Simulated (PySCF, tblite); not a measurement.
# C₄H₁₂AlClSe, a complex of two parts: infrared bands, interaction energy, NMR shifts, core binding energies and electronic excitations, part 2 of 4

tblite 0.8.0 and PySCF 2.14.0. Atoms count from 0, parts from 1. The steps go on from the part before.

### Step 5. Nuclear shieldings: PBE0/pcSseg-1

The job: settings as JSON, then the geometry in Å.

```
{"job": {"kind": "nmr", "xc": "PBE0", "basis": "pcSseg-1"}, "charge": 0, "multiplicity": 1, "parts": [{"atoms": "0-9", "charge": 0, "multiplicity": 1}, {"atoms": "10-18", "charge": 0, "multiplicity": 1}]}
C      0.862007     1.154190     1.546548
Al     0.778684     0.515430    -0.344429
C     -0.204694    -1.123606    -0.932991
Cl     1.206550     1.902215    -1.806716
H      1.865817     1.456144     1.869861
H      0.217550     2.020613     1.729620
H      0.535394     0.377549     2.243528
H     -1.283122    -1.015023    -0.777575
H     -0.082182    -1.375161    -1.992706
H      0.091174    -2.010073    -0.360590
C      4.316161     0.809203    -0.181370
Se     3.218117    -0.796824    -0.219209
C      3.282642    -1.115245    -2.136044
H      5.262966     0.600111    -0.674602
H      3.785711     1.616163    -0.682974
H      4.491391     1.068827     0.859683
H      2.783877    -0.295788    -2.650049
H      4.321777    -1.193759    -2.447702
H      2.764955    -2.050199    -2.334621
```

Level: GIAO PBE0/pcSseg-1 NMR shielding, non-relativistic, gas phase.

Log:

```text
coarse grid: 70384 points
cycle   1  E = -3262.7808593081  dE = -8.427e-01  |g| = 8.884e-01  |ddm| = 3.858e+00
cycle   2  E = -3262.7586174548  dE =  2.224e-02  |g| = 7.965e-01  |ddm| = 1.155e+00
cycle   3  E = -3262.8755762047  dE = -1.170e-01  |g| = 1.213e-01  |ddm| = 7.381e-01
cycle   4  E = -3262.8790041751  dE = -3.428e-03  |g| = 3.233e-02  |ddm| = 1.494e-01
cycle   5  E = -3262.8792699285  dE = -2.658e-04  |g| = 6.182e-03  |ddm| = 3.869e-02
cycle   6  E = -3262.8792770403  dE = -7.112e-06  |g| = 1.937e-03  |ddm| = 5.780e-03
final grid: 146008 points
cycle   7  E = -3262.8792664072  dE =  3.990e-07  |g| = 2.370e-03  |ddm| = 4.039e-03
cycle   8  E = -3262.8792654057  dE =  1.001e-06  |g| = 3.076e-03  |ddm| = 4.397e-03
cycle   9  E = -3262.8792677987  dE = -2.393e-06  |g| = 1.241e-04  |ddm| = 2.574e-03
cycle  10  E = -3262.8792678027  dE = -4.080e-09  |g| = 2.394e-05  |ddm| = 1.609e-04
cycle  11  E = -3262.8792678028  dE = -8.595e-11  |g| = 3.132e-06  |ddm| = 2.052e-05
converged SCF energy = -3262.8792678028

GIAO shielding tensors (ppm)
atom      isotropic    diamagn.    paramagn.     s11        s22        s33       span
  0 C      193.700     253.666     -59.966    189.514    192.724    198.861      9.346
  1 Al     381.982     796.776    -414.794    338.901    363.643    443.401    104.501
  2 C      193.033     254.813     -61.780    186.733    194.002    198.365     11.632
  3 Cl     971.825    1150.918    -179.092    900.269    971.814   1043.392    143.123
  4 H       32.151      32.253      -0.102     26.591     32.481     37.381     10.791
  5 H       31.917      31.280       0.636     26.983     28.530     40.238     13.256
  6 H       32.166      32.769      -0.602     27.783     29.260     39.456     11.673
  7 H       31.889      32.653      -0.764     27.180     28.181     40.305     13.125
  8 H       31.979      32.445      -0.467     27.394     30.710     37.831     10.438
  9 H       32.286      33.398      -1.112     27.322     31.258     38.278     10.956
 10 C      169.773     248.566     -78.793    151.105    167.705    190.509     39.404
 11 Se    1826.102    3005.908   -1179.806   1521.496   1775.322   2181.489    659.992
 12 C      169.666     249.269     -79.603    151.144    168.089    189.766     38.622
 13 H       30.012      26.952       3.060     23.767     26.841     39.427     15.660
 14 H       28.857      30.249      -1.392     21.577     30.055     34.938     13.361
 15 H       29.978      29.254       0.724     24.493     26.143     39.296     14.803
 16 H       28.879      30.874      -1.995     21.783     30.002     34.851     13.068
 17 H       29.984      27.562       2.422     23.633     26.839     39.479     15.846
 18 H       30.008      30.175      -0.167     24.467     26.546     39.010     14.543

== part 1 alone, relaxed ==
coarse grid: 9144 points
cycle   1  E = -782.0436824939  dE =  2.269e-02  |g| = 5.041e-01  |ddm| = 2.670e+00
cycle   2  E = -782.0315955105  dE =  1.209e-02  |g| = 5.540e-01  |ddm| = 8.791e-01
cycle   3  E = -782.1115131314  dE = -7.992e-02  |g| = 2.559e-02  |ddm| = 4.604e-01
cycle   4  E = -782.1116440489  dE = -1.309e-04  |g| = 1.668e-02  |ddm| = 4.613e-02
cycle   5  E = -782.1117059881  dE = -6.194e-05  |g| = 1.359e-03  |ddm| = 1.673e-02
cycle   6  E = -782.1117063642  dE = -3.761e-07  |g| = 6.550e-04  |ddm| = 2.293e-03
final grid: 78288 points
cycle   7  E = -782.1327534214  dE = -1.646e-05  |g| = 6.578e-03  |ddm| = 1.301e-02
cycle   8  E = -782.1327503335  dE =  3.088e-06  |g| = 7.233e-03  |ddm| = 1.001e-02
cycle   9  E = -782.1327634247  dE = -1.309e-05  |g| = 4.969e-04  |ddm| = 5.404e-03
cycle  10  E = -782.1327634665  dE = -4.172e-08  |g| = 9.979e-05  |ddm| = 5.223e-04
cycle  11  E = -782.1327634689  dE = -2.442e-09  |g| = 2.373e-05  |ddm| = 1.327e-04
cycle  12  E = -782.1327634690  dE = -1.224e-10  |g| = 4.539e-06  |ddm| = 2.863e-05
converged SCF energy = -782.1327634690

GIAO shielding tensors (ppm)
atom      isotropic    diamagn.    paramagn.     s11        s22        s33       span
  0 C      191.488     251.974     -60.487    186.812    188.294    199.357     12.545
  1 Al     308.706     796.595    -487.890    220.593    324.201    381.322    160.729
  2 C      191.253     251.957     -60.703    186.811    187.045    199.904     13.093
  3 Cl     878.977    1149.523    -270.546    707.557    963.474    965.899    258.342
  4 H       31.676      29.607       2.069     27.473     28.863     38.694     11.221
  5 H       31.675      29.510       2.165     27.238     29.118     38.668     11.430
  6 H       31.782      30.864       0.918     27.260     29.130     38.956     11.695
  7 H       31.687      29.763       1.924     27.673     28.688     38.701     11.029
  8 H       31.652      29.409       2.244     27.022     29.310     38.625     11.603
  9 H       31.758      30.788       0.971     27.307     29.050     38.918     11.612

== part 2 alone, relaxed ==
coarse grid: 32528 points
cycle   1  E = -2480.6942171817  dE = -1.004e+00  |g| = 6.860e-01  |ddm| = 2.637e+00
cycle   2  E = -2480.6971609675  dE = -2.944e-03  |g| = 4.414e-01  |ddm| = 4.087e-01
cycle   3  E = -2480.7148719036  dE = -1.771e-02  |g| = 1.288e-01  |ddm| = 3.019e-01
cycle   4  E = -2480.7182987505  dE = -3.427e-03  |g| = 2.528e-02  |ddm| = 1.373e-01
cycle   5  E = -2480.7184907092  dE = -1.920e-04  |g| = 1.728e-03  |ddm| = 2.768e-02
cycle   6  E = -2480.7184911617  dE = -4.525e-07  |g| = 6.635e-04  |ddm| = 2.569e-03
final grid: 67728 points
cycle   7  E = -2480.7184869883  dE = -2.314e-08  |g| = 7.118e-04  |ddm| = 1.703e-03
cycle   8  E = -2480.7184869915  dE = -3.127e-09  |g| = 7.885e-04  |ddm| = 1.482e-03
cycle   9  E = -2480.7184870620  dE = -7.050e-08  |g| = 4.185e-05  |ddm| = 6.873e-04
cycle  10  E = -2480.7184870624  dE = -4.557e-10  |g| = 9.540e-06  |ddm| = 4.310e-05
converged SCF energy = -2480.7184870624

GIAO shielding tensors (ppm)
atom      isotropic    diamagn.    paramagn.     s11        s22        s33       span
  0 C      170.099     248.059     -77.960    152.263    170.247    187.788     35.525
  1 Se    1757.694    2997.581   -1239.887   1516.362   1523.774   2232.945    716.583
  2 C      170.122     248.071     -77.949    152.219    170.342    187.805     35.586
  3 H       29.671      29.933      -0.262     23.722     27.311     37.980     14.257
  4 H       29.673      29.945      -0.272     23.715     27.319     37.985     14.270
  5 H       30.042      28.863       1.180     24.428     26.637     39.061     14.633
  6 H       29.671      29.939      -0.268     23.716     27.313     37.983     14.268
  7 H       29.677      29.954      -0.277     23.718     27.325     37.989     14.271
  8 H       30.043      28.863       1.180     24.435     26.636     39.059     14.625
```

It took 55 s on 1 thread of Arm Neoverse V1, shared host; peak memory 1.1 GiB.

Shifts follow as δ = σ(reference) − σ, with reference shieldings (ppm) from runs at the same level and on the same kind of geometry: ¹H TMS 31.72, ¹³C TMS 186.9, ⁷⁷Se Me2Se 1758, ²⁷Al AlH4- 490.0, ³⁵Cl HCl 950. The references are single molecules in the gas phase. Shifts against hydride references such as AlH4− lie on their own scale.

| atoms | environment | σ (ppm) | δ (ppm) |
| --- | --- | --- | --- |
| C12 | carbon bonded to Se, 3 H | 169.7 | 17.3 |
| C10 | carbon bonded to Se, 3 H | 169.8 | 17.2 |
| C2 | carbon bonded to Al, 3 H | 193.0 | -6.1 |
| C0 | carbon bonded to Al, 3 H | 193.7 | -6.8 |
| H14 | hydrogen on a carbon bonded to Se | 28.86 | 2.86 |
| H16 | hydrogen on a carbon bonded to Se | 28.88 | 2.84 |
| H15 | hydrogen on a carbon bonded to Se | 29.98 | 1.74 |
| H17 | hydrogen on a carbon bonded to Se | 29.98 | 1.73 |
| H18 | hydrogen on a carbon bonded to Se | 30.01 | 1.71 |
| H13 | hydrogen on a carbon bonded to Se | 30.01 | 1.71 |
| H7 | hydrogen on a carbon bonded to Al | 31.89 | -0.17 |
| H5 | hydrogen on a carbon bonded to Al | 31.92 | -0.20 |
| H8 | hydrogen on a carbon bonded to Al | 31.98 | -0.26 |
| H4 | hydrogen on a carbon bonded to Al | 32.15 | -0.43 |
| H6 | hydrogen on a carbon bonded to Al | 32.17 | -0.45 |
| H9 | hydrogen on a carbon bonded to Al | 32.29 | -0.57 |
| Al1 |  | 382.0 | 108.0 |
| Cl3 | chlorine bonded to Al | 972 | -22 |
| Se11 |  | 1826 | -68 |

Charges from the same density, by scheme (e):

| atoms | Mulliken | IAO | Hirshfeld | ESP fit |
| --- | --- | --- | --- | --- |
| C0 | -0.72 | -0.79 | -0.29 | -0.84 |
| Al1 | 1.01 | 0.85 | 0.41 | 0.89 |
| C2 | -0.72 | -0.80 | -0.29 | -0.76 |
| Cl3 | -0.42 | -0.39 | -0.21 | -0.39 |
| C10 | -0.33 | -0.54 | -0.12 | -0.54 |
| Se11 | -0.21 | 0.33 | 0.20 | 0.01 |
| C12 | -0.33 | -0.54 | -0.12 | -0.49 |

Mayer bond orders: C0–Al1 0.86, Al1–C2 0.86, Al1–Cl3 0.90, C10–Se11 1.01, Se11–C12 1.01.

What binding changes (parts relaxed alone, same level, their own basis):

| atom | σ alone (ppm) | σ in the cluster | shift on binding (ppm) |
| --- | --- | --- | --- |
| Cl3 | 878.98 | 971.83 | -92.85 |
| Al1 | 308.71 | 381.98 | -73.28 |
| Se11 | 1757.69 | 1826.10 | -68.41 |
| C0 | 191.49 | 193.70 | -2.21 |
| C2 | 191.25 | 193.03 | -1.78 |
| H14 | 29.67 | 28.86 | +0.82 |
| H16 | 29.67 | 28.88 | +0.79 |
| H9 | 31.76 | 32.29 | -0.53 |
| H4 | 31.68 | 32.15 | -0.47 |

### Step 6. Core-electron binding energies: SCAN, X2C

The job, as its differences from that of step 5:

```diff
@@ -1,2 +1,2 @@
-{"job": {"kind": "nmr", "xc": "PBE0", "basis": "pcSseg-1"}, "charge": 0, "multiplicity": 1, "parts": [{"atoms": "0-9", "charge": 0, "multiplicity": 1}, {"atoms": "10-18", "charge": 0, "multiplicity": 1}]}
+{"job": {"kind": "xps", "holes": 3}, "charge": 0, "multiplicity": 1, "parts": [{"atoms": "0-9", "charge": 0, "multiplicity": 1}, {"atoms": "10-18", "charge": 0, "multiplicity": 1}]}
 C      0.862007     1.154190     1.546548
```

With the program's defaults for keys left out, this is: delta-SCF UKS SCAN, pcX-2 on the ionised atom, pcseg-1 elsewhere, spin-free X2C.

Log:

```text
ground state, core basis on atom 0 (C), 210 functions
  cycle   1  E = -3287.29557815  |g| = 7.24e-01
  cycle   2  E = -3287.18703871  |g| = 9.37e-01
  cycle   3  E = -3287.43816339  |g| = 8.55e-02
  cycle   4  E = -3287.44016893  |g| = 3.15e-02
  cycle   5  E = -3287.44042929  |g| = 1.07e-02
  cycle   6  E = -3287.44045800  |g| = 4.70e-03
  cycle   7  E = -3287.44046167  |g| = 1.31e-03
  cycle   8  E = -3287.44046534  |g| = 2.77e-04
  E(ground) = -3287.49381948 Eh
hole in C 1s of atom 0
  cycle   1  E = -3276.24169204  |g| = 1.50e+00
  cycle   2  E = -3275.70906214  |g| = 1.71e+00
  cycle   3  E = -3276.77748888  |g| = 3.03e-01
  cycle   4  E = -3276.80886101  |g| = 1.15e-01
  cycle   5  E = -3276.81592934  |g| = 4.01e-02
  cycle   6  E = -3276.81671601  |g| = 1.35e-02
  cycle   7  E = -3276.81680274  |g| = 6.71e-03
  cycle   8  E = -3276.81683028  |g| = 1.30e-03
  cycle   9  E = -3276.81683245  |g| = 6.98e-04
  cycle  10  E = -3276.81683310  |g| = 4.33e-04
  E(ion) = -3276.86882757 Eh   <S^2> = 0.7669   hole on atom = 1.000   binding energy = 289.121 eV
ground state, core basis on atom 1 (Al), 221 functions
  cycle   1  E = -3287.51281817  |g| = 2.42e-01
  cycle   2  E = -3287.51281053  |g| = 4.78e-02
  cycle   3  E = -3287.51272927  |g| = 4.12e-02
  cycle   4  E = -3287.51310986  |g| = 8.75e-03
  cycle   5  E = -3287.51312765  |g| = 9.41e-04
  cycle   6  E = -3287.51313150  |g| = 2.02e-04
  E(ground) = -3287.53087462 Eh
hole in Al 2p of atom 1
  cycle   1  E = -3284.28122124  |g| = 1.08e+00
  cycle   2  E = -3283.97142648  |g| = 1.16e+00
  cycle   3  E = -3284.49137545  |g| = 3.47e-01
  cycle   4  E = -3284.57344196  |g| = 8.79e-02
  cycle   5  E = -3284.57717031  |g| = 3.51e-02
  cycle   6  E = -3284.57782166  |g| = 1.34e-02
  cycle   7  E = -3284.57792481  |g| = 4.34e-03
  cycle   8  E = -3284.57793522  |g| = 1.33e-03
  cycle   9  E = -3284.57793779  |g| = 5.35e-04
  cycle  10  E = -3284.57793902  |g| = 1.74e-04
  E(ion) = -3284.60127701 Eh   <S^2> = 0.7531   hole on atom = 1.003   binding energy = 79.718 eV
  2p3/2 = 79.335 eV   2p1/2 = 79.850 eV
ground state, core basis on atom 2 (C), 210 functions
  cycle   1  E = -3287.44015934  |g| = 5.75e-02
  cycle   2  E = -3287.44012406  |g| = 1.94e-02
  cycle   3  E = -3287.44011512  |g| = 2.04e-02
  cycle   4  E = -3287.44022832  |g| = 1.86e-03
  cycle   5  E = -3287.44023076  |g| = 3.72e-04
  E(ground) = -3287.49374685 Eh
hole in C 1s of atom 2
  cycle   1  E = -3276.23984094  |g| = 1.50e+00
  cycle   2  E = -3275.69867383  |g| = 1.71e+00
  cycle   3  E = -3276.77513493  |g| = 3.06e-01
  cycle   4  E = -3276.80676511  |g| = 1.21e-01
  cycle   5  E = -3276.81462634  |g| = 4.21e-02
  cycle   6  E = -3276.81549036  |g| = 1.42e-02
  cycle   7  E = -3276.81559449  |g| = 6.47e-03
  cycle   8  E = -3276.81562194  |g| = 1.34e-03
  cycle   9  E = -3276.81562124  |g| = 7.48e-04
  cycle  10  E = -3276.81562294  |g| = 4.40e-04
  E(ion) = -3276.86819593 Eh   <S^2> = 0.7671   hole on atom = 1.000   binding energy = 289.136 eV

== part 1 alone, relaxed ==
ground state, core basis on atom 0 (C), 125 functions
  cycle   1  E = -784.07611055  |g| = 6.42e-01
  cycle   2  E = -783.99707090  |g| = 8.17e-01
  cycle   3  E = -784.18839879  |g| = 5.44e-02
  cycle   4  E = -784.18905617  |g| = 2.55e-02
  cycle   5  E = -784.18924094  |g| = 6.48e-03
  cycle   6  E = -784.18924919  |g| = 3.60e-03
  cycle   7  E = -784.18925401  |g| = 7.89e-04
  cycle   8  E = -784.18925424  |g| = 1.58e-04
  E(ground) = -784.22869154 Eh
hole in C 1s of atom 0
  cycle   1  E = -772.96763504  |g| = 1.50e+00
  cycle   2  E = -772.45393408  |g| = 1.70e+00
  cycle   3  E = -773.49920219  |g| = 3.03e-01
  cycle   4  E = -773.52919238  |g| = 1.26e-01
  cycle   5  E = -773.53831375  |g| = 3.54e-02
  cycle   6  E = -773.53895933  |g| = 6.62e-03
  cycle   7  E = -773.53897587  |g| = 5.05e-03
  cycle   8  E = -773.53899167  |g| = 1.21e-03
  cycle   9  E = -773.53899382  |g| = 5.10e-04
  cycle  10  E = -773.53899408  |g| = 1.48e-04
  E(ion) = -773.57724914 Eh   <S^2> = 0.7671   hole on atom = 1.000   binding energy = 289.841 eV
ground state, core basis on atom 1 (Al), 136 functions
  cycle   1  E = -784.26248697  |g| = 2.41e-01
  cycle   2  E = -784.26251419  |g| = 4.47e-02
  cycle   3  E = -784.26248099  |g| = 3.63e-02
  cycle   4  E = -784.26275718  |g| = 7.84e-03
  cycle   5  E = -784.26277545  |g| = 8.36e-04
  cycle   6  E = -784.26277540  |g| = 1.75e-04
  E(ground) = -784.26597861 Eh
hole in Al 2p of atom 1
  cycle   1  E = -780.99926401  |g| = 1.07e+00
  cycle   2  E = -780.80499845  |g| = 1.07e+00
  cycle   3  E = -781.20057349  |g| = 3.33e-01
  cycle   4  E = -781.27459081  |g| = 7.58e-02
  cycle   5  E = -781.27712916  |g| = 3.09e-02
  cycle   6  E = -781.27771212  |g| = 1.36e-02
  cycle   7  E = -781.27782473  |g| = 3.48e-03
  cycle   8  E = -781.27783174  |g| = 3.76e-04
  E(ion) = -781.28671497 Eh   <S^2> = 0.7522   hole on atom = 1.003   binding energy = 81.070 eV
  2p3/2 = 80.612 eV   2p1/2 = 81.177 eV
ground state, core basis on atom 2 (C), 125 functions
  cycle   1  E = -784.18948081  |g| = 5.81e-02
  cycle   2  E = -784.18944824  |g| = 2.18e-02
  cycle   3  E = -784.18945637  |g| = 2.12e-02
  cycle   4  E = -784.18957350  |g| = 2.13e-03
  cycle   5  E = -784.18957895  |g| = 3.80e-04
  E(ground) = -784.22872930 Eh
hole in C 1s of atom 2
  cycle   1  E = -772.96803459  |g| = 1.50e+00
  cycle   2  E = -772.45367066  |g| = 1.70e+00
  cycle   3  E = -773.49926813  |g| = 3.03e-01
  cycle   4  E = -773.52948620  |g| = 1.25e-01
  cycle   5  E = -773.53840937  |g| = 3.51e-02
  cycle   6  E = -773.53904196  |g| = 6.54e-03
  cycle   7  E = -773.53905773  |g| = 4.92e-03
  cycle   8  E = -773.53907540  |g| = 1.29e-03
  cycle   9  E = -773.53907629  |g| = 5.59e-04
  cycle  10  E = -773.53907791  |g| = 1.62e-04
  E(ion) = -773.57728036 Eh   <S^2> = 0.7676   hole on atom = 1.000   binding energy = 289.841 eV
```

It took 86 s on 1 thread of Arm Neoverse V1, shared host; peak memory 0.63 GiB.

The holes in one table. −ε is the ground-state orbital energy:

| hole | stands for | environment | ΔSCF (eV; 2p as the shell's mean) | −ε (eV) | ⟨S²⟩ |
| --- | --- | --- | --- | --- | --- |
| C1s on C0 | C0 | carbon bonded to Al, 3 H | 289.12 | 272.4 | 0.767 |
| Al2p on Al1 | Al1 |  | 79.51 | 70.2 | 0.753 |
| C1s on C2 | C2 | carbon bonded to Al, 3 H | 289.14 | 272.4 | 0.767 |

With the spin-orbit splitting: Al1 2p3/2 79.34, 2p1/2 79.85 eV. The table gives each 2p level as the mean over the whole 2p shell (two parts 2p3/2, one part 2p1/2), which differs a little from the single hole in the log.

Against the parts alone, each relaxed by itself:

| hole | alone (eV) | in the cluster | change (eV) |
| --- | --- | --- | --- |
| C1s on C0 | 289.84 | 289.12 | -0.72 |
| Al2p on Al1 | 80.80 | 79.51 | -1.29 |
| C1s on C2 | 289.84 | 289.14 | -0.70 |

(Part 2 of 4 ends here.)
